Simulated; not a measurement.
**B7I: from a guess to a relaxed structure**

The task: take a trial cell of B7I to zero force and stress.

Program: an electronic-structure code. Level of theory: DFT PBE, scalar-relativistic, plane waves, PAW. These are calculated values, not measurements.

## 1. The structure to begin with

It takes space group Im-3m (No. 229, cubic). Conventional cell: a = 6.201 Å, b = 6.201 Å, c = 6.201 Å, α = 90.00°, β = 90.00°, γ = 90.00°. Around B (site symmetry -3m) lie 6 B at 2.69 Å and 2 I at 2.69 Å. B (site symmetry 4/mmm) is surrounded by 8 B at 2.69 Å. I (site symmetry m-3m) is surrounded by 8 B at 2.69 Å.

Structure file:

```cif
data_structure
_symmetry_space_group_name_H-M 'Im-3m'
_symmetry_Int_Tables_number 229
_cell_length_a 6.2008
_cell_length_b 6.2008
_cell_length_c 6.2008
_cell_angle_alpha 90.000
_cell_angle_beta 90.000
_cell_angle_gamma 90.000
_cell_volume 238.42
loop_
_atom_site_label
_atom_site_type_symbol
_atom_site_symmetry_multiplicity
_atom_site_Wyckoff_symbol
_atom_site_fract_x
_atom_site_fract_y
_atom_site_fract_z
_atom_site_occupancy
B1 B 8 c 0.25000 0.25000 0.25000 1
B2 B 6 b 0.50000 0.00000 0.00000 1
I1 I 2 a 0.00000 0.00000 0.00000 1
```

The cell is invented: random cell by space group and Wyckoff sites (Im-3m, No. 229). Its size is a rough estimate.

## 2. The guess as it stands, on a coarse mesh

input.yaml reads:

```yaml
crystal:
  lattice:
    - [-3.10039871, 3.10039871, 3.10039871]
    - [3.10039871, -3.10039871, 3.10039871]
    - [3.10039871, 3.10039871, -3.10039871]
  atoms:
    - { symbol: B, position: [0.5, 0.5, 0.5] }
    - { symbol: B, position: [0.0, 0.0, 0.5] }
    - { symbol: B, position: [0.0, 0.5, 0.0] }
    - { symbol: B, position: [0.5, 0.0, 0.0] }
    - { symbol: B, position: [0.0, 0.5, 0.5] }
    - { symbol: B, position: [0.5, 0.0, 0.5] }
    - { symbol: B, position: [0.5, 0.5, 0.0] }
    - { symbol: I, position: [0.0, 0.0, 0.0] }
basis:
  ecutwfc: 420
kpoints:
  mp_grid: { grid: [4, 4, 4] }
hamiltonian:
  xc: pbe
scf:
  occupations: { method: gaussian, width: 0.1 }
  lower_state_search: "off"
output:
  forces: true
  stress: true
  eigenvalues: true
```

On the command line:

```bash
> dft run input.yaml --threads 1 --pin off --max-ram 2048MiB --backend cpu --events-out ev --progress --plain --runs-dir out
```

The program printed, shortened:

```text
Warning: RAYON_NUM_THREADS=1 ignored (pool sized by the plan → 1); use --threads N
[...]
Pseudopotentials: kind: paw
Pseudopotential: B, paw, valence charge 3, recommended cutoff 420 eV (normal), B.paw
Pseudopotential: I, paw, valence charge 17, recommended cutoff 420 eV (normal), I.paw
Functional definition: PBE
[...]
Crystal: 8 atoms, lattice volume = 119.210 Å³
Basis set: ecut = 420 eV, 2315 PW (Γ), exchange–correlation on 72×72×72 points (8 copies of the dense FFT grid, shifted against one another)
Bands: 27, of which v1, the nominal top of the filled ones, is band 19 counted from 1 (18 counted from 0)
Symmetry: 48 space group operations
Space group: Im-3m (ITA 229), of the structure as read, at distance tolerance 4.9e-5 Å
k-points: 8 of 64
[...]
SCF iter   1: F=—  HF=-8579.995750 eV  |F-HF|=—  |Δ(HF+E_count)|=         —  Δρ=4.87e-3  dr2=5.77e-2  ethr=1.77e-3  ⟨swp⟩=5.8  Hψ=976  notcnv=0
[...]
SCF iter   7: F=-8579.982833 eV  HF=-8579.982833 eV  |F-HF|=1.98e-9  |Δ(HF+E_count)|=   1.69e-8  Δρ=1.72e-6  dr2=4.04e-9  ethr=2.63e-10  ⟨swp⟩=7.2  Hψ=853  notcnv=0
[...]
SCF converged after 7 iterations
Free energy (F): -8579.982833 eV
[...]
E sigma→0 (E₀):  -8579.971389 eV
Entropy (-TS):   -0.022888 eV (-2.861 meV/atom)
Fermi energy:    5.764634 eV
[...]
--- Forces (eV/Å), atoms counted from 1 ---
  atom   1  B     -0.00000000     0.00000000     0.00000000
  atom   2  B     -0.00000000     0.00000000    -0.00000000
  atom   3  B      0.00000000    -0.00000000     0.00000000
  atom   4  B      0.00000000    -0.00000000     0.00000000
  atom   5  B     -0.00000000    -0.00000000    -0.00000000
  atom   6  B      0.00000000     0.00000000     0.00000000
  atom   7  B      0.00000000     0.00000000     0.00000000
  atom   8  I     -0.00000000     0.00000000    -0.00000000
[...]
--- Stress (GPa, compression-positive) ---
      -17.797158       0.000000      -0.000000
        0.000000     -17.797158      -0.000000
       -0.000000       0.000000     -17.797158
  P = ⅓ Tr σ = -17.7972 GPa (-177.972 kbar)
--- Band table (eV; the first three rows and the last of 8) ---
  k-point 0: bands = ["-40.7875", "-40.7875", "-40.7845", "-40.7845", "-40.7845", "-8.8184", "-2.3644", "-0.1102", "-0.1102", "-0.1102", "1.4508", "1.4508", "1.4508", "1.7111", "1.7111", "2.6051", "2.6051", "2.6051", "6.1599", "6.2053", "6.2053", "6.2053", "9.4039", "9.8972", "9.8972", "9.8972"]
[...]
```

Run time: 1.5 s. Hardware: 1 thread of Arm Neoverse V2, shared host; peak memory 0.34 GiB.

From the probe: pressure -17.8 GPa, largest force 0.00 eV/Å, gap on this mesh none (metal). A cheap, loose relaxation comes first.

## 3. Coarse relaxation

input.yaml: that of step 2 with these lines changed.

```diff
@@ -27 +27,6 @@
   eigenvalues: true
+relax:
+  adjacent_minimum: "off"
+  f_tol: 0.04
+  max_steps: 70
+  cell: { stress_tol: 0.4 }
```

On the command line:

```bash
> dft run input.yaml --threads 1 --pin off --max-ram 2048MiB --backend cpu --events-out ev --progress --plain --runs-dir out
```

The program printed:

```text
Warning: RAYON_NUM_THREADS=1 ignored (pool sized by the plan → 1); use --threads N
Engine: dft, aarch64-unknown-linux-gnu
[... 4 set-up lines as earlier in the session ...]
  parameter kappa = 0.804
  parameter beta = 0.06672455060314922
  exchange = pbe_x(kappa = kappa, mu = beta*pi^2/3)
  correlation = pbe_c(beta = beta)
Crystal: 8 atoms, lattice volume = 119.210 Å³
Basis set: ecut = 420 eV, 2315 PW (Γ), exchange–correlation on 72×72×72 points (8 copies of the dense FFT grid, shifted against one another)
Bands: 27, of which v1, the nominal top of the filled ones, is band 19 counted from 1 (18 counted from 0)
[... 2 set-up lines as earlier in the session ...]
k-points: 8 of 64
Non-local potential: B, projectors of the file, l = 0: 2, l = 1: 2, l = 2: 1
Non-local potential: I, projectors of the file, l = 0: 2, l = 1: 2, l = 2: 2, l = 3: 2
PAW form: soft (Blöchl's): semilocal exchange-correlation on the pseudo side does not see the compensation charge
PAW one-centre angular grid: B, 110 points (default); XC on 64 Gauss nodes
PAW one-centre angular grid: I, 590 points (default); XC on 64 Gauss nodes
Initial density: superposition of atomic densities (neutral atoms: chi_scale 0, normalization atom), corrected by the library's trained network
Initial wavefunctions: pseudopotential atomic-orbital guess
Functional: x = pbe(κ = 0.804, μ = 0.2195149727645171), c = pbe(β = 0.06672455060314922)
SCF iter   1: F=—  HF=-8579.995750 eV  |F-HF|=—  |Δ(HF+E_count)|=         —  Δρ=4.87e-3  dr2=5.77e-2  ethr=1.77e-3  ⟨swp⟩=5.8  Hψ=976  notcnv=0
preconditioner: auto → Resta (q_TF=auto, 2.255 Å⁻¹)  ε∞=8.1  [insulator: Δε(μ)=0.151 eV  Ē_g=6.731 eV  σ=0.100 eV  W_gap=0.71  n_scr=18 (ndim 8)  ℏωp=18.0 eV  f_vac=0.000  D(μ)=3.74/eV (n_scr^D=18)  ε∞_Penn≈8.1]
SCF iter   2: F=—  HF=-8579.983041 eV  |F-HF|=—  |Δ(HF+E_count)|=   1.27e-2  Δρ=1.63e-3  dr2=4.06e-3  ethr=1.52e-4  ⟨swp⟩=1.6  Hψ=309  notcnv=0
SCF iter   3: F=—  HF=-8579.982791 eV  |F-HF|=—  |Δ(HF+E_count)|=   2.50e-4  Δρ=6.37e-4  dr2=4.52e-4  ethr=1.07e-5  ⟨swp⟩=2.4  Hψ=273  notcnv=0
SCF iter   4: F=—  HF=-8579.982787 eV  |F-HF|=—  |Δ(HF+E_count)|=   4.44e-6  Δρ=8.36e-5  dr2=1.60e-5  ethr=1.19e-6  ⟨swp⟩=2.6  Hψ=318  notcnv=0
SCF iter   5: F=—  HF=-8579.982833 eV  |F-HF|=—  |Δ(HF+E_count)|=   4.61e-5  Δρ=3.15e-5  dr2=1.32e-6  ethr=4.21e-8  ⟨swp⟩=2.1  Hψ=291  notcnv=0
SCF iter   6: F=—  HF=-8579.982833 eV  |F-HF|=—  |Δ(HF+E_count)|=   1.60e-7  Δρ=7.42e-6  dr2=1.10e-7  ethr=3.47e-9  ⟨swp⟩=3.0  Hψ=372  notcnv=0
SCF iter   7: F=-8579.982833 eV  HF=-8579.982833 eV  |F-HF|=1.68e-9  |Δ(HF+E_count)|=   1.56e-8  Δρ=1.61e-6  dr2=3.48e-9  ethr=2.63e-10  ⟨swp⟩=9.2  Hψ=941  notcnv=0
SCF 1 converged in 7 iterations: F = -8579.982833 eV  dr2 = 3.48e-9
relax step   1: F+E_penalty+E_count = -8579.98283271 eV  Δ(F+E_penalty+E_count) = +0.000e0 eV  max|allowed force component| = 2.137e-30 eV/Å  Δτ_max = 0.0000 Å  P = -17.797 GPa  Ω = 119.210 Å³  (7 SCF iters, dr2 threshold 1.00e-7 eV, accepted)
Crystal: 8 atoms, lattice volume = 102.612 Å³
Basis set: ecut = 420 eV, 1985 PW (Γ), exchange–correlation on 72×72×72 points (8 copies of the dense FFT grid, shifted against one another)
Initial density: handed on by an earlier stage of this run
Initial wavefunctions: those handed on with the density
iter 1 solved again at ethr=6.50e-4 eV; its pass at ethr=3.10e-3 eV (dr2=2.47e-1 eV) is discarded
SCF iter   1: F=—  HF=-8581.876691 eV  |F-HF|=—  |Δ(HF+E_count)|=         —  Δρ=9.72e-3  dr2=2.50e-1  ethr=6.50e-4  ⟨swp⟩=1.4  Hψ=1333  notcnv=0
preconditioner: auto → Kerker (q_TF=auto, 2.312 Å⁻¹)  [metal: Δε(μ)=0.148 eV  Ē_g=7.281 eV  σ=0.100 eV  W_gap=0.48  n_scr=18 (ndim 8)  ℏωp=19.4 eV  f_vac=0.000  D(μ)=6.24/eV (n_scr^D=54)]
SCF iter   2: F=—  HF=-8581.820896 eV  |F-HF|=—  |Δ(HF+E_count)|=   5.58e-2  Δρ=4.91e-3  dr2=6.43e-2  ethr=6.50e-4  ⟨swp⟩=2.2  Hψ=275  notcnv=0
SCF iter   3: F=—  HF=-8581.803682 eV  |F-HF|=—  |Δ(HF+E_count)|=   1.72e-2  Δρ=7.92e-4  dr2=5.01e-4  ethr=1.69e-4  ⟨swp⟩=2.1  Hψ=359  notcnv=0
SCF iter   4: F=—  HF=-8581.803806 eV  |F-HF|=—  |Δ(HF+E_count)|=   1.24e-4  Δρ=2.65e-4  dr2=6.45e-5  ethr=1.32e-6  ⟨swp⟩=2.1  Hψ=331  notcnv=0
SCF iter   5: F=—  HF=-8581.803812 eV  |F-HF|=—  |Δ(HF+E_count)|=   5.43e-6  Δρ=3.99e-5  dr2=3.04e-6  ethr=1.70e-7  ⟨swp⟩=2.8  Hψ=359  notcnv=0
SCF iter   6: F=-8581.803811 eV  HF=-8581.803811 eV  |F-HF|=2.56e-8  |Δ(HF+E_count)|=   2.12e-7  Δρ=8.97e-6  dr2=8.98e-8  ethr=2.11e-9  ⟨swp⟩=9.2  Hψ=970  notcnv=0
SCF 2 converged in 6 iterations: F = -8581.803811 eV  dr2 = 8.98e-8
relax step   2: F+E_penalty+E_count = -8581.80381146 eV  Δ(F+E_penalty+E_count) = -1.821e0 eV  max|allowed force component| = 3.150e-30 eV/Å  Δτ_max = 0.0000 Å  P = -16.582 GPa  Ω = 102.612 Å³  energy of the carried Pulay correction = +8.329e-3 eV  (6 SCF iters, dr2 threshold 8.00e-7 eV, accepted)
Crystal: 8 atoms, lattice volume = 87.630 Å³
Basis set: ecut = 420 eV, 1721 PW (Γ), exchange–correlation on 72×72×72 points (8 copies of the dense FFT grid, shifted against one another)
iter 1 solved again at ethr=7.25e-4 eV; its pass at ethr=3.10e-3 eV (dr2=2.75e-1 eV) is discarded
SCF iter   1: F=—  HF=-8583.241707 eV  |F-HF|=—  |Δ(HF+E_count)|=         —  Δρ=1.14e-2  dr2=2.80e-1  ethr=7.25e-4  ⟨swp⟩=1.1  Hψ=1383  notcnv=0
preconditioner: auto → Resta (q_TF=auto, 2.374 Å⁻¹)  ε∞=7.7  [insulator: Δε(μ)=0.191 eV  Ē_g=8.084 eV  σ=0.100 eV  W_gap=0.80  n_scr=18 (ndim 8)  ℏωp=21.0 eV  f_vac=0.000  D(μ)=3.24/eV (n_scr^D=18)  ε∞_Penn≈7.7]
SCF iter   2: F=—  HF=-8583.167513 eV  |F-HF|=—  |Δ(HF+E_count)|=   7.42e-2  Δρ=4.86e-3  dr2=4.42e-2  ethr=7.25e-4  ⟨swp⟩=2.8  Hψ=349  notcnv=0
SCF iter   3: F=—  HF=-8583.154414 eV  |F-HF|=—  |Δ(HF+E_count)|=   1.31e-2  Δρ=7.51e-4  dr2=2.66e-4  ethr=1.16e-4  ⟨swp⟩=2.0  Hψ=352  notcnv=0
SCF iter   4: F=—  HF=-8583.154566 eV  |F-HF|=—  |Δ(HF+E_count)|=   1.52e-4  Δρ=2.40e-4  dr2=2.50e-5  ethr=6.99e-7  ⟨swp⟩=2.1  Hψ=369  notcnv=0
SCF iter   5: F=—  HF=-8583.154583 eV  |F-HF|=—  |Δ(HF+E_count)|=   1.74e-5  Δρ=2.92e-5  dr2=8.09e-7  ethr=6.58e-8  ⟨swp⟩=2.4  Hψ=332  notcnv=0
SCF iter   6: F=-8583.154583 eV  HF=-8583.154583 eV  |F-HF|=1.74e-9  |Δ(HF+E_count)|=   1.26e-7  Δρ=6.49e-6  dr2=3.23e-8  ethr=2.11e-9  ⟨swp⟩=7.2  Hψ=966  notcnv=0
SCF 3 converged in 6 iterations: F = -8583.154583 eV  dr2 = 3.23e-8
relax step   3: F+E_penalty+E_count = -8583.15458288 eV  Δ(F+E_penalty+E_count) = -1.351e0 eV  max|allowed force component| = 3.052e-29 eV/Å  Δτ_max = 0.0000 Å  P = -10.425 GPa  Ω = 87.630 Å³  energy of the carried Pulay correction = +1.700e-2 eV  (6 SCF iters, dr2 threshold 8.00e-7 eV, accepted)
Crystal: 8 atoms, lattice volume = 74.183 Å³
Basis set: ecut = 420 eV, 1481 PW (Γ), exchange–correlation on 72×72×72 points (8 copies of the dense FFT grid, shifted against one another)
iter 1 solved again at ethr=5.26e-4 eV; its pass at ethr=3.10e-3 eV (dr2=2.00e-1 eV) is discarded
SCF iter   1: F=—  HF=-8583.470243 eV  |F-HF|=—  |Δ(HF+E_count)|=         —  Δρ=1.25e-2  dr2=2.05e-1  ethr=5.26e-4  ⟨swp⟩=1.4  Hψ=1391  notcnv=0
preconditioner: auto → Kerker (q_TF=auto, 2.440 Å⁻¹)  [metal: Δε(μ)=0.059 eV  Ē_g=9.070 eV  σ=0.100 eV  W_gap=0.31  n_scr=18 (ndim 8)  ℏωp=22.8 eV  f_vac=0.000  D(μ)=4.87/eV (n_scr^D=54)]
SCF iter   2: F=—  HF=-8583.418477 eV  |F-HF|=—  |Δ(HF+E_count)|=   5.18e-2  Δρ=6.85e-3  dr2=6.05e-2  ethr=5.26e-4  ⟨swp⟩=2.0  Hψ=261  notcnv=0
SCF iter   3: F=—  HF=-8583.398875 eV  |F-HF|=—  |Δ(HF+E_count)|=   1.96e-2  Δρ=6.05e-4  dr2=1.30e-4  ethr=1.59e-4  ⟨swp⟩=2.2  Hψ=378  notcnv=0
SCF iter   4: F=—  HF=-8583.398944 eV  |F-HF|=—  |Δ(HF+E_count)|=   6.92e-5  Δρ=1.70e-4  dr2=1.19e-5  ethr=3.42e-7  ⟨swp⟩=2.0  Hψ=367  notcnv=0
SCF iter   5: F=-8583.398953 eV  HF=-8583.398953 eV  |F-HF|=3.95e-7  |Δ(HF+E_count)|=   9.07e-6  Δρ=3.46e-5  dr2=6.96e-7  ethr=2.11e-9  ⟨swp⟩=4.9  Hψ=1111  notcnv=0
SCF 4 converged in 5 iterations: F = -8583.398953 eV  dr2 = 6.96e-7
relax step   4: F+E_penalty+E_count = -8583.39895299 eV  Δ(F+E_penalty+E_count) = -2.444e-1 eV  max|allowed force component| = 1.072e-30 eV/Å  Δτ_max = 0.0000 Å  P = +7.947 GPa  Ω = 74.183 Å³  energy of the carried Pulay correction = +2.593e-2 eV  (5 SCF iters, dr2 threshold 8.00e-7 eV, accepted)
Crystal: 8 atoms, lattice volume = 78.432 Å³
Basis set: ecut = 420 eV, 1505 PW (Γ), exchange–correlation on 72×72×72 points (8 copies of the dense FFT grid, shifted against one another)
iter 1 solved again at ethr=8.62e-5 eV; its pass at ethr=3.10e-3 eV (dr2=3.28e-2 eV) is discarded
SCF iter   1: F=—  HF=-8583.508646 eV  |F-HF|=—  |Δ(HF+E_count)|=         —  Δρ=4.51e-3  dr2=3.52e-2  ethr=8.62e-5  ⟨swp⟩=1.0  Hψ=1327  notcnv=0
preconditioner: auto → Resta (q_TF=auto, 2.418 Å⁻¹)  ε∞=7.4  [insulator: Δε(μ)=0.147 eV  Ē_g=8.800 eV  σ=0.100 eV  W_gap=0.60  n_scr=18 (ndim 8)  ℏωp=22.2 eV  f_vac=0.000  D(μ)=5.23/eV (n_scr^D=54)  ε∞_Penn≈7.4]
SCF iter   2: F=—  HF=-8583.499280 eV  |F-HF|=—  |Δ(HF+E_count)|=   9.37e-3  Δρ=1.96e-3  dr2=5.40e-3  ethr=8.62e-5  ⟨swp⟩=2.2  Hψ=299  notcnv=0
SCF iter   3: F=—  HF=-8583.497496 eV  |F-HF|=—  |Δ(HF+E_count)|=   1.78e-3  Δρ=3.09e-4  dr2=5.87e-5  ethr=1.42e-5  ⟨swp⟩=2.0  Hψ=304  notcnv=0
SCF iter   4: F=—  HF=-8583.497505 eV  |F-HF|=—  |Δ(HF+E_count)|=   8.86e-6  Δρ=9.85e-5  dr2=4.25e-6  ethr=1.54e-7  ⟨swp⟩=2.0  Hψ=347  notcnv=0
SCF iter   5: F=-8583.497508 eV  HF=-8583.497508 eV  |F-HF|=1.56e-7  |Δ(HF+E_count)|=   2.73e-6  Δρ=1.76e-5  dr2=1.48e-7  ethr=2.11e-9  ⟨swp⟩=6.6  Hψ=960  notcnv=0
SCF 5 converged in 5 iterations: F = -8583.497508 eV  dr2 = 1.48e-7
relax step   5: F+E_penalty+E_count = -8583.49750768 eV  Δ(F+E_penalty+E_count) = -9.855e-2 eV  max|allowed force component| = 2.314e-30 eV/Å  Δτ_max = 0.0000 Å  P = +0.057 GPa  Ω = 78.432 Å³  energy of the carried Pulay correction = +2.298e-2 eV  (5 SCF iters, dr2 threshold 8.00e-7 eV, accepted)
Basis set: ecut = 420 eV, 1505 PW (Γ), exchange–correlation on 64×64×64 points (8 copies of the dense FFT grid, shifted against one another)
Initial wavefunctions: pseudopotential atomic-orbital guess (no wavefunctions were taken with the density)
iter 1 solved again at ethr=1.94e-7 eV; its pass at ethr=3.10e-3 eV (dr2=7.38e-5 eV) is discarded
SCF iter   1: F=—  HF=-8583.487458 eV  |F-HF|=—  |Δ(HF+E_count)|=         —  Δρ=3.11e-4  dr2=8.14e-6  ethr=1.94e-7  ⟨swp⟩=2.6  Hψ=1518  notcnv=0
preconditioner: auto → Resta (q_TF=auto, 2.418 Å⁻¹)  ε∞=7.4  [insulator: Δε(μ)=0.159 eV  Ē_g=8.776 eV  σ=0.100 eV  W_gap=0.64  n_scr=18 (ndim 8)  ℏωp=22.2 eV  f_vac=0.000  D(μ)=5.15/eV (n_scr^D=54)  ε∞_Penn≈7.4]
SCF iter   2: F=—  HF=-8583.487526 eV  |F-HF|=—  |Δ(HF+E_count)|=   6.88e-5  Δρ=1.64e-4  dr2=2.25e-6  ethr=2.14e-8  ⟨swp⟩=2.6  Hψ=368  notcnv=0
SCF iter   3: F=—  HF=-8583.487540 eV  |F-HF|=—  |Δ(HF+E_count)|=   1.41e-5  Δρ=1.97e-5  dr2=4.56e-8  ethr=5.93e-9  ⟨swp⟩=2.0  Hψ=328  notcnv=0
SCF iter   4: F=-8583.487541 eV  HF=-8583.487541 eV  |F-HF|=2.71e-10  |Δ(HF+E_count)|=   1.90e-7  Δρ=1.98e-6  dr2=1.53e-9  ethr=1.35e-11  ⟨swp⟩=6.4  Hψ=852  notcnv=0
SCF 6 converged in 4 iterations: F = -8583.487541 eV  dr2 = 1.53e-9
relax step   6: F+E_penalty+E_count = -8583.48754068 eV  Δ(F+E_penalty+E_count) = +9.967e-3 eV  max|allowed force component| = 4.117e-30 eV/Å  Δτ_max = 0.0000 Å  P = -0.016 GPa  Ω = 78.432 Å³  stress off target by 1.65e-2 GPa  SCF on the basis re-selected at this cell (its energy is not comparable with the rows above)  (4 SCF iters)
basis re-selected at this cell: Δ(F+E_penalty+E_count) = +9.967e-3 eV, ΔP = -0.074 GPa vs the last step (what re-selecting the basis moved, of the pressure what is left beyond the Pulay correction that the steps carried, after the strain that the cell walked since its last selection, with what the two solves' SCF thresholds leave and, on support functions, any second-order correction that the steps lacked; it is no measure of the basis error at this ecutwfc). The dense FFT grid was sized anew with the basis: this SCF ran on 32×32×32 points, the steps before it on 36×36×36, so part of this shift can come from that change (see relax.cell in the input reference). This SCF's stress stands 1.65e-2 GPa from its target on what of the cell is left free (relax.cell.stress_tol is 4.00e-1 GPa) and its largest allowed force component is 4.12e-30 eV/Å (relax.f_tol is 4.00e-2 eV/Å): within both
SCF converged after 4 iterations
Free energy (F): -8583.487541 eV
Harris-Foulkes:  -8583.487541 eV  (|F-HF|=2.71e-10)
Internal energy: -8583.461777 eV  (E = F + TS)
E sigma→0 (E₀):  -8583.474659 eV
Entropy (-TS):   -0.025763 eV (-3.220 meV/atom)
Fermi energy:    11.128650 eV
--- Per-component energies (eV) ---
  E_band       = -215.829482
  E_kinetic    = 478.955096
  E_local      = -1898.899415  (includes V_loc(G=0)·N_el)
  E_nonlocal   = 2.781307
  E_hartree    = 1005.599306
  E_xc         = -342.425873
  E_vxc        = -382.342659  (∫ρ·V_xc dr)
  E_paw        = -5361.418872  (= ΣΔE_a)
  E_vpaw       = -427.521700  (= ΣTr[D̂ρ^β])
  E_aug_tail   = 0.000004  (compensation charges beyond the density's cutoff)
  E_ewald      = -2468.053331
  E_smearing   = -0.025763  (= −TS)
  E_closure    = -0.000000  (closes the sum)
  Σ components = -8583.487541   (vs F -8583.487541, Δ=0.00e0)
--- Forces (eV/Å), atoms counted from 1 ---
  atom   1  B      0.00000000     0.00000000     0.00000000
  atom   2  B      0.00000000    -0.00000000    -0.00000000
  atom   3  B      0.00000000    -0.00000000     0.00000000
  atom   4  B      0.00000000    -0.00000000     0.00000000
  atom   5  B      0.00000000    -0.00000000    -0.00000000
  atom   6  B      0.00000000     0.00000000     0.00000000
  atom   7  B      0.00000000     0.00000000     0.00000000
  atom   8  I     -0.00000000     0.00000000    -0.00000000
  max |Σ_I F_I| component: 1.91e-30 eV/Å
--- Stress (GPa, compression-positive) ---
       -0.016492      -0.000000       0.000000
       -0.000000      -0.016492       0.000000
        0.000000       0.000000      -0.016492
  P = ⅓ Tr σ = -0.0165 GPa (-0.165 kbar)
--- Band table (eV; the first three rows and the last of 8) ---
  k-point 0: bands = ["-36.1762", "-36.1762", "-36.1757", "-36.1757", "-36.1757", "-6.2546", "2.1887", "2.5760", "2.5760", "2.5760", "5.6845", "5.6845", "5.6845", "6.3302", "6.3302", "6.3302", "6.7562", "6.7562", "11.2567", "11.2567", "11.2567", "15.3146", "15.4706", "17.3409", "17.3409", "17.3409", "17.4964"]
  k-point 1: bands = ["-36.1763", "-36.1763", "-36.1758", "-36.1758", "-36.1758", "-5.9672", "-0.0203", "2.0721", "2.4598", "3.1219", "4.3959", "5.4734", "5.4807", "7.3783", "7.8218", "8.6141", "8.6315", "9.4839", "9.7147", "10.3956", "11.8235", "14.3024", "15.2773", "15.6252", "15.8710", "15.9913", "16.4166"]
  k-point 2: bands = ["-36.1763", "-36.1763", "-36.1759", "-36.1758", "-36.1758", "-5.6019", "-1.1665", "1.7114", "2.3022", "2.3574", "3.8729", "6.3091", "7.3392", "7.5088", "7.6389", "10.7568", "10.8584", "10.9029", "11.0826", "11.8393", "11.9686", "12.0462", "12.2363", "13.1202", "13.9521", "15.3239", "15.6472"]
  k-point 7: bands = ["-36.1764", "-36.1764", "-36.1760", "-36.1760", "-36.1760", "-5.2512", "0.3941", "0.3941", "0.3941", "1.8941", "1.8941", "8.9832", "8.9832", "8.9832", "9.3912", "9.4334", "9.4334", "9.4334", "10.1414", "15.0929", "15.0929", "15.0929", "15.0950", "15.0950", "15.0950", "16.0305", "16.0305"]
--- Relaxed structure (5 steps of the walk, 5 accepted, 1 SCFs on fresh bases) ---
  F+E_penalty+E_count = -8583.48754068 eV   max|allowed force component| = 4.117e-30 eV/Å   (the final SCF, on the basis selected at the relaxed cell)
  cell:  # Å, volume = 78.4319 Å³
    - [-2.696565019964783, 2.696565019964783, 2.696565019964783]
    - [2.696565019964783, -2.696565019964783, 2.696565019964783]
    - [2.696565019964783, 2.696565019964783, -2.696565019964783]
  atoms:
    - { symbol: B, position: [0.5, 0.5, 0.5] }
    - { symbol: B, position: [0.0, 0.0, 0.5] }
    - { symbol: B, position: [0.0, 0.5, 0.0] }
    - { symbol: B, position: [0.5, 0.0, 0.0] }
    - { symbol: B, position: [8.456544734185578e-35, 0.5, 0.5] }
    - { symbol: B, position: [0.5, 3.0578533359503187e-34, 0.5] }
    - { symbol: B, position: [0.5, 0.5, -2.7650057497908324e-35] }
    - { symbol: I, position: [5.308001470399044e-36, 6.74368948734784e-36, 8.169267025176949e-36] }
```

It took 9.2 s on 1 thread of Arm Neoverse V2, shared host; peak memory 0.35 GiB.

Relaxation path:

| step | energy from step 1 (eV/cell) | largest force component (eV/Å) | pressure (GPa) | volume (Å³) |
| --- | --- | --- | --- | --- |
| 1 | 0.0000 | 0.0000 | -17.80 | 119.21 |
| 2 | -1.8210 | 0.0000 | -16.58 | 102.61 |
| 3 | -3.1717 | 0.0000 | -10.43 | 87.63 |
| 4 | -3.4161 | 0.0000 | 7.95 | 74.18 |
| 5 | -3.5147 | 0.0000 | 0.06 | 78.43 |
| 6 | -3.5047 | 0.0000 | -0.02 | 78.43 |

Step 1 is the start. Step 6 repeats the geometry before it on a plane-wave basis chosen anew for that cell, so its energy need not be comparable with the rows above.

Lengths and angles in the start's conventional setting:

|  | before | after | change |
| --- | --- | --- | --- |
| a (Å) | 6.201 | 5.393 | -13.0 % |
| b (Å) | 6.201 | 5.393 | -13.0 % |
| c (Å) | 6.201 | 5.393 | -13.0 % |
| volume (Å³/atom) | 14.90 | 9.80 | -34.2 % |
| shortest distance (Å) | 2.685 | 2.335 | -13.0 % |
| space group (0.01 Å) | Im-3m | Im-3m | same |

Forces and stress were held to the start's 48 operations: a distortion of lower symmetry was not tested.

(Part 1 of 2 ends here.)
